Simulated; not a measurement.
# BSe: one candidate of a structure search, part 4 of 4

Aim: relax a trial structure of BSe and see where it ends.

DFT PBE, scalar-relativistic, plane waves, PAW. The steps go on from the part before.

### Step 5. Final relaxation

The end of the coarse run is made exact in the group found at a tolerance of 0.06 Å and reduced to its primitive cell.

Contents of input.yaml:

```yaml
crystal:
  lattice:
    - [0.0, 3.0453158327, 3.0453158327]
    - [3.0453158327, 0.0, 3.0453158327]
    - [3.0453158327, 3.0453158327, 0.0]
  atoms:
    - { symbol: B, position: [0.75, 0.75, 0.75] }
    - { symbol: B, position: [0.5, 0.5, 0.5] }
    - { symbol: Se, position: [0.0, 0.0, 0.0] }
    - { symbol: Se, position: [0.25, 0.25, 0.25] }
basis:
  ecutwfc: 420
kpoints:
  mp_grid: { grid: [14, 14, 14] }
hamiltonian:
  xc: pbe
scf:
  occupations: { method: gaussian, width: 0.1 }
output:
  forces: true
  stress: true
  eigenvalues: true
relax:
  adjacent_minimum: "off"
  f_tol: 0.01
  max_steps: 80
  cell: { stress_tol: 0.05 }
```

Started as:

```console
$ dft run input.yaml --threads 1 --pin off --max-ram 2560MiB --backend cpu --events-out ev --progress --plain --runs-dir out
```

Standard output:

```text
Warning: RAYON_NUM_THREADS=1 ignored (pool sized by the plan → 1); use --threads N
Engine: dft, aarch64-unknown-linux-gnu
Pseudopotentials: kind: paw
Pseudopotential: B, paw, valence charge 3, recommended cutoff 420 eV (normal), B.paw
Pseudopotential: Se, paw, valence charge 16, recommended cutoff 420 eV (normal), Se.paw
Functional definition: PBE
  parameter kappa = 0.804
  parameter beta = 0.06672455060314922
  exchange = pbe_x(kappa = kappa, mu = beta*pi^2/3)
  correlation = pbe_c(beta = beta)
Crystal: 4 atoms, lattice volume = 56.484 Å³
Basis set: ecut = 420 eV, 1067 PW (Γ), exchange–correlation on 60×60×60 points (8 copies of the dense FFT grid, shifted against one another)
Bands: 23, of which v1, the nominal top of the filled ones, is band 19 counted from 1 (18 counted from 0)
Symmetry: 48 space group operations
Space group: Fd-3m (ITA 227), of the structure as read, at distance tolerance 3.8e-5 Å
k-points: 104 of 2744
Non-local potential: B, projectors of the file, l = 0: 2, l = 1: 2, l = 2: 1
Non-local potential: Se, projectors of the file, l = 0: 2, l = 1: 2, l = 2: 3, l = 3: 1
PAW form: soft (Blöchl's): semilocal exchange-correlation on the pseudo side does not see the compensation charge
PAW one-centre angular grid: B, 110 points (default); XC on 64 Gauss nodes
PAW one-centre angular grid: Se, 590 points (default); XC on 64 Gauss nodes
Initial density: superposition of atomic densities (neutral atoms: chi_scale 0, normalization atom), corrected by the library's trained network
Initial wavefunctions: pseudopotential atomic-orbital guess
Functional: x = pbe(κ = 0.804, μ = 0.2195149727645171), c = pbe(β = 0.06672455060314922)
SCF iter   1: F=—  HF=-11242.283656 eV  |F-HF|=—  |Δ(HF+E_count)|=         —  Δρ=4.10e-3  dr2=1.48e-2  ethr=1.77e-3  ⟨swp⟩=5.6  Hψ=21592  notcnv=0  defer=12
automatic band count: the SCF goes on with 27 bands, as 23 were too few: the levels above may hold too much charge
preconditioner: auto → Kerker (q_TF=auto, 2.554 Å⁻¹)  [metal: Δε(μ)=0.013 eV  Ē_g=10.400 eV  σ=0.100 eV  W_gap=0.07  n_scr=14 (ndim 8)  ℏωp=21.0 eV  f_vac=0.000  D(μ)=1.76/eV (n_scr^D=14)]
SCF iter   2: F=—  HF=-11242.280760 eV  |F-HF|=—  |Δ(HF+E_count)|=   2.90e-3  Δρ=1.89e-3  dr2=2.37e-3  ethr=3.90e-5  ⟨swp⟩=1.0  Hψ=3641  notcnv=0  defer=24
SCF iter   3: F=—  HF=-11242.280499 eV  |F-HF|=—  |Δ(HF+E_count)|=   2.60e-4  Δρ=5.57e-4  dr2=1.35e-4  ethr=6.25e-6  ⟨swp⟩=1.5  Hψ=2942  notcnv=0  defer=25
SCF iter   4: F=—  HF=-11242.280496 eV  |F-HF|=—  |Δ(HF+E_count)|=   3.72e-6  Δρ=1.78e-4  dr2=1.38e-5  ethr=3.56e-7  ⟨swp⟩=2.5  Hψ=4627  notcnv=0  defer=25
SCF iter   5: F=—  HF=-11242.280497 eV  |F-HF|=—  |Δ(HF+E_count)|=   1.71e-6  Δρ=2.99e-5  dr2=3.73e-7  ethr=3.64e-8  ⟨swp⟩=2.1  Hψ=4611  notcnv=0  defer=25
SCF iter   6: F=-11242.280498 eV  HF=-11242.280498 eV  |F-HF|=5.67e-9  |Δ(HF+E_count)|=   7.33e-8  Δρ=5.04e-6  dr2=7.13e-9  ethr=2.63e-10  ⟨swp⟩=7.1  Hψ=12962  notcnv=0
SCF 1 converged in 6 iterations: F = -11242.280498 eV  dr2 = 7.13e-9
relax step   1: F+E_penalty+E_count = -11242.28049753 eV  Δ(F+E_penalty+E_count) = +0.000e0 eV  max|allowed force component| = 1.012e-17 eV/Å  Δτ_max = 0.0000 Å  P = +0.855 GPa  Ω = 56.484 Å³  (6 SCF iters, dr2 threshold 1.00e-7 eV, accepted)
Crystal: 4 atoms, lattice volume = 57.220 Å³
Basis set: ecut = 420 eV, 1139 PW (Γ), exchange–correlation on 60×60×60 points (8 copies of the dense FFT grid, shifted against one another)
Bands: 27, of which v1, the nominal top of the filled ones, is band 19 counted from 1 (18 counted from 0)
Initial density: handed on by an earlier stage of this run
Initial wavefunctions: those handed on with the density
iter 1 solved again at ethr=4.86e-6 eV; its pass at ethr=3.10e-3 eV (dr2=1.85e-3 eV) is discarded
SCF iter   1: F=—  HF=-11242.282252 eV  |F-HF|=—  |Δ(HF+E_count)|=         —  Δρ=1.18e-3  dr2=1.88e-3  ethr=4.86e-6  ⟨swp⟩=2.0  Hψ=12392  notcnv=0
preconditioner: auto → Kerker (q_TF=auto, 2.548 Å⁻¹)  [metal: Δε(μ)=0.006 eV  Ē_g=10.344 eV  σ=0.100 eV  W_gap=0.03  n_scr=14 (ndim 8)  ℏωp=20.8 eV  f_vac=0.000  D(μ)=1.88/eV (n_scr^D=14)]
SCF iter   2: F=—  HF=-11242.281882 eV  |F-HF|=—  |Δ(HF+E_count)|=   3.70e-4  Δρ=4.42e-4  dr2=2.69e-4  ethr=4.86e-6  ⟨swp⟩=1.1  Hψ=2815  notcnv=0
SCF iter   3: F=—  HF=-11242.281825 eV  |F-HF|=—  |Δ(HF+E_count)|=   5.71e-5  Δρ=1.31e-4  dr2=9.42e-6  ethr=7.08e-7  ⟨swp⟩=2.0  Hψ=3685  notcnv=0
SCF iter   4: F=—  HF=-11242.281825 eV  |F-HF|=—  |Δ(HF+E_count)|=   2.38e-7  Δρ=6.02e-5  dr2=1.22e-6  ethr=2.48e-8  ⟨swp⟩=2.2  Hψ=4543  notcnv=0
SCF iter   5: F=-11242.281825 eV  HF=-11242.281825 eV  |F-HF|=5.04e-9  |Δ(HF+E_count)|=   2.40e-7  Δρ=8.86e-6  dr2=2.93e-8  ethr=1.05e-9  ⟨swp⟩=5.1  Hψ=12104  notcnv=0
SCF 2 converged in 5 iterations: F = -11242.281825 eV  dr2 = 2.93e-8
relax step   2: F+E_penalty+E_count = -11242.28182530 eV  Δ(F+E_penalty+E_count) = -1.328e-3 eV  max|allowed force component| = 1.905e-16 eV/Å  Δτ_max = 0.0000 Å  P = -0.140 GPa  Ω = 57.220 Å³  energy of the carried Pulay correction = -2.793e-4 eV  (5 SCF iters, dr2 threshold 4.00e-7 eV, accepted)
Crystal: 4 atoms, lattice volume = 57.115 Å³
iter 1 solved again at ethr=9.72e-8 eV; its pass at ethr=3.10e-3 eV (dr2=3.69e-5 eV) is discarded
SCF iter   1: F=—  HF=-11242.281921 eV  |F-HF|=—  |Δ(HF+E_count)|=         —  Δρ=1.66e-4  dr2=3.75e-5  ethr=9.72e-8  ⟨swp⟩=2.0  Hψ=11766  notcnv=0
preconditioner: auto → Kerker (q_TF=auto, 2.549 Å⁻¹)  [metal: Δε(μ)=0.018 eV  Ē_g=10.349 eV  σ=0.100 eV  W_gap=0.10  n_scr=14 (ndim 8)  ℏωp=20.8 eV  f_vac=0.000  D(μ)=1.85/eV (n_scr^D=14)]
SCF iter   2: F=—  HF=-11242.281913 eV  |F-HF|=—  |Δ(HF+E_count)|=   7.53e-6  Δρ=6.12e-5  dr2=5.31e-6  ethr=9.72e-8  ⟨swp⟩=1.1  Hψ=2816  notcnv=0
SCF iter   3: F=—  HF=-11242.281912 eV  |F-HF|=—  |Δ(HF+E_count)|=   1.19e-6  Δρ=1.69e-5  dr2=1.59e-7  ethr=1.40e-8  ⟨swp⟩=2.0  Hψ=3569  notcnv=0
SCF iter   4: F=-11242.281912 eV  HF=-11242.281912 eV  |F-HF|=2.02e-9  |Δ(HF+E_count)|=   1.21e-9  Δρ=7.83e-6  dr2=1.95e-8  ethr=1.29e-10  ⟨swp⟩=5.0  Hψ=10818  notcnv=0
SCF 3 converged in 4 iterations: F = -11242.281912 eV  dr2 = 1.95e-8
relax step   3: F+E_penalty+E_count = -11242.28191205 eV  Δ(F+E_penalty+E_count) = -8.675e-5 eV  max|allowed force component| = 1.385e-16 eV/Å  Δτ_max = 0.0000 Å  P = -0.004 GPa  Ω = 57.115 Å³  energy of the carried Pulay correction = -2.397e-4 eV  (4 SCF iters, dr2 threshold 4.92e-8 eV, accepted)
Initial wavefunctions: pseudopotential atomic-orbital guess (no wavefunctions were taken with the density)
iter 1 solved again at ethr=1.60e-8 eV; its pass at ethr=3.10e-3 eV (dr2=6.09e-6 eV) is discarded
SCF iter   1: F=—  HF=-11242.281658 eV  |F-HF|=—  |Δ(HF+E_count)|=         —  Δρ=4.67e-4  dr2=2.59e-6  ethr=1.60e-8  ⟨swp⟩=2.9  Hψ=18590  notcnv=0
preconditioner: auto → Kerker (q_TF=auto, 2.549 Å⁻¹)  [metal: Δε(μ)=0.017 eV  Ē_g=10.351 eV  σ=0.100 eV  W_gap=0.10  n_scr=14 (ndim 8)  ℏωp=20.8 eV  f_vac=0.000  D(μ)=1.85/eV (n_scr^D=14)]
SCF iter   2: F=—  HF=-11242.282018 eV  |F-HF|=—  |Δ(HF+E_count)|=   3.60e-4  Δρ=2.37e-4  dr2=6.70e-7  ethr=6.81e-9  ⟨swp⟩=1.0  Hψ=2812  notcnv=0
SCF iter   3: F=—  HF=-11242.282143 eV  |F-HF|=—  |Δ(HF+E_count)|=   1.25e-4  Δρ=1.47e-6  dr2=8.74e-10  ethr=1.76e-9  ⟨swp⟩=1.0  Hψ=2808  notcnv=0
SCF iter   4: F=—  HF=-11242.282143 eV  |F-HF|=—  |Δ(HF+E_count)|=  1.58e-10  Δρ=7.72e-7  dr2=2.08e-10  ethr=1.00e-12  ⟨swp⟩=4.8  Hψ=9845  notcnv=0
SCF iter   5: F=-11242.282143 eV  HF=-11242.282143 eV  |F-HF|=1.09e-11  |Δ(HF+E_count)|=  1.22e-10  Δρ=1.81e-7  dr2=2.26e-11  ethr=1.00e-12  ⟨swp⟩=2.6  Hψ=10834  notcnv=0
SCF 4 converged in 5 iterations: F = -11242.282143 eV  dr2 = 2.26e-11
relax step   4: F+E_penalty+E_count = -11242.28214324 eV  Δ(F+E_penalty+E_count) = -2.312e-4 eV  max|allowed force component| = 1.393e-16 eV/Å  Δτ_max = 0.0000 Å  P = -0.001 GPa  Ω = 57.115 Å³  stress off target by 7.68e-4 GPa  SCF on the basis re-selected at this cell (its energy is not comparable with the rows above)  (5 SCF iters)
basis re-selected at this cell: Δ(F+E_penalty+E_count) = -2.312e-4 eV, ΔP = +0.003 GPa vs the last step (what re-selecting the basis moved, of the pressure what is left beyond the Pulay correction that the steps carried, after the strain that the cell walked since its last selection, with what the two solves' SCF thresholds leave and, on support functions, any second-order correction that the steps lacked; it is no measure of the basis error at this ecutwfc). This SCF's stress stands 7.68e-4 GPa from its target on what of the cell is left free (relax.cell.stress_tol is 5.00e-2 GPa) and its largest allowed force component is 1.39e-16 eV/Å (relax.f_tol is 1.00e-2 eV/Å): within both
SCF converged after 5 iterations
Free energy (F): -11242.282143 eV
Harris-Foulkes:  -11242.282143 eV  (|F-HF|=1.09e-11)
Internal energy: -11242.272892 eV  (E = F + TS)
E sigma→0 (E₀):  -11242.277518 eV
Entropy (-TS):   -0.009251 eV (-2.313 meV/atom)
Fermi energy:    10.979433 eV
--- Per-component energies (eV) ---
  E_band       = -679.709536
  E_kinetic    = 308.382697
  E_local      = -4716.778141  (includes V_loc(G=0)·N_el)
  E_nonlocal   = -1156.689152
  E_hartree    = 2361.240946
  E_xc         = -266.138312
  E_vxc        = -264.302410  (∫ρ·V_xc dr)
  E_paw        = -3982.056999  (= ΣΔE_a)
  E_vpaw       = 427.196612  (= ΣTr[D̂ρ^β])
  E_aug_tail   = -0.001166  (compensation charges beyond the density's cutoff)
  E_ewald      = -3790.232764
  E_smearing   = -0.009251  (= −TS)
  E_closure    = -0.000000  (closes the sum)
  Σ components = -11242.282143   (vs F -11242.282143, Δ=0.00e0)
--- Forces (eV/Å), atoms counted from 1 ---
  atom   1  B      0.00000000     0.00000000     0.00000000
  atom   2  B     -0.00000000    -0.00000000    -0.00000000
  atom   3  Se     0.00000000     0.00000000     0.00000000
  atom   4  Se    -0.00000000    -0.00000000    -0.00000000
  max |Σ_I F_I| component: 3.82e-17 eV/Å
--- Stress (GPa, compression-positive) ---
       -0.000768      -0.000000      -0.000000
       -0.000000      -0.000768      -0.000000
       -0.000000      -0.000000      -0.000768
  P = ⅓ Tr σ = -0.0008 GPa (-0.008 kbar)
--- Band table (eV; the first three rows and the last of 104) ---
  k-point 0: bands = ["-38.0896", "-38.0896", "-38.0896", "-38.0842", "-38.0842", "-38.0662", "-38.0662", "-38.0611", "-38.0611", "-38.0611", "-6.0830", "0.4874", "5.4514", "6.5289", "6.5289", "6.5289", "7.7844", "7.7844", "7.7844", "10.1737", "10.5207", "10.5207", "10.5207", "16.3075", "16.3075", "17.5816", "17.5816"]
  k-point 1: bands = ["-38.0898", "-38.0898", "-38.0895", "-38.0839", "-38.0839", "-38.0665", "-38.0665", "-38.0613", "-38.0609", "-38.0609", "-6.0379", "0.3731", "5.2047", "6.3861", "6.4013", "6.4013", "7.9288", "7.9288", "8.3144", "9.7154", "10.4843", "10.4843", "11.2182", "16.5388", "16.5388", "17.3173", "17.5252"]
  k-point 2: bands = ["-38.0903", "-38.0903", "-38.0891", "-38.0833", "-38.0833", "-38.0672", "-38.0672", "-38.0617", "-38.0604", "-38.0604", "-5.9045", "0.0507", "4.5564", "6.1459", "6.1459", "6.5941", "8.1825", "8.1825", "8.5666", "10.0267", "10.4737", "10.4737", "12.1987", "16.6092", "17.1828", "17.1828", "17.3415"]
  k-point 103: bands = ["-38.0941", "-38.0941", "-38.0785", "-38.0785", "-38.0752", "-38.0752", "-38.0721", "-38.0721", "-38.0564", "-38.0564", "-3.3675", "-3.3675", "2.3873", "2.3873", "7.0138", "7.0138", "8.3703", "8.3703", "12.6522", "12.6522", "13.1964", "13.1964", "15.2223", "15.2223", "15.6473", "15.6473", "22.0414"]
--- Relaxed structure (3 steps of the walk, 3 accepted, 1 SCFs on fresh bases) ---
  F+E_penalty+E_count = -11242.28214324 eV   max|allowed force component| = 1.393e-16 eV/Å   (the final SCF, on the basis selected at the relaxed cell)
  cell:  # Å, volume = 57.1147 Å³
    - [-3.4712221974101212e-34, 3.056605668053432, 3.056605668053432]
    - [3.056605668053432, 6.209984665091499e-35, 3.056605668053432]
    - [3.056605668053432, 3.056605668053432, 6.926521357217442e-34]
  atoms:
    - { symbol: B, position: [0.75, 0.75, 0.75] }
    - { symbol: B, position: [0.5, 0.5, 0.5] }
    - { symbol: Se, position: [1.3484294649437937e-34, -1.2438489812504429e-34, -1.463715037519141e-34] }
    - { symbol: Se, position: [0.25, 0.25, 0.25] }
```

Wall time 24 s (1 thread of Arm Neoverse V2, shared host); peak memory 0.41 GiB.

Relaxation path:

| step | energy from step 1 (eV/cell) | largest force component (eV/Å) | pressure (GPa) | volume (Å³) |
| --- | --- | --- | --- | --- |
| 1 | 0.0000 | 0.0000 | 0.85 | 56.48 |
| 2 | -0.0013 | 0.0000 | -0.14 | 57.22 |
| 3 | -0.0014 | 0.0000 | 0.00 | 57.11 |
| 4 | -0.0016 | 0.0000 | 0.00 | 57.11 |

Step 1 is the start. Step 4 repeats the geometry before it on a plane-wave basis chosen anew for that cell, so its energy need not be comparable with the rows above.

Lengths and angles in the start's conventional setting:

|  | before | after | change |
| --- | --- | --- | --- |
| a (Å) | 6.091 | 6.113 | +0.4 % |
| b (Å) | 6.091 | 6.113 | +0.4 % |
| c (Å) | 6.091 | 6.113 | +0.4 % |
| volume (Å³/atom) | 14.12 | 14.28 | +1.1 % |
| shortest distance (Å) | 2.637 | 2.647 | +0.4 % |
| space group (0.01 Å) | Fd-3m | Fd-3m | same |

The run keeps the 48 symmetry operations of the start, so it could not have lowered the symmetry.

### Step 6. What came out

What follows sums up all 4 parts. Changes of volume or cell count from the first structure of part 1.

| quantity | value |
| --- | --- |
| symmetry at the end (tolerance 0.05 Å) | space group Fd-3m (No. 227) |
| conventional cell | a = 6.113 Å, b = 6.113 Å, c = 6.113 Å, α = 90.00°, β = 90.00°, γ = 90.00° |
| volume | 14.28 Å³/atom |
| energy over the elements | +1.93 eV/atom |
| gap on the mesh | none (metal) |

In words: The space group Fd-3m (No. 227) is kept, and the volume per atom shrinks by 35.2 % from the first guess. With a positive formation energy it can't be a ground state. No finished test with a distortion of lower symmetry is shown, so the end may be a saddle point. The final runs have no spin polarisation, so no magnetic state was tried and one may lie lower.
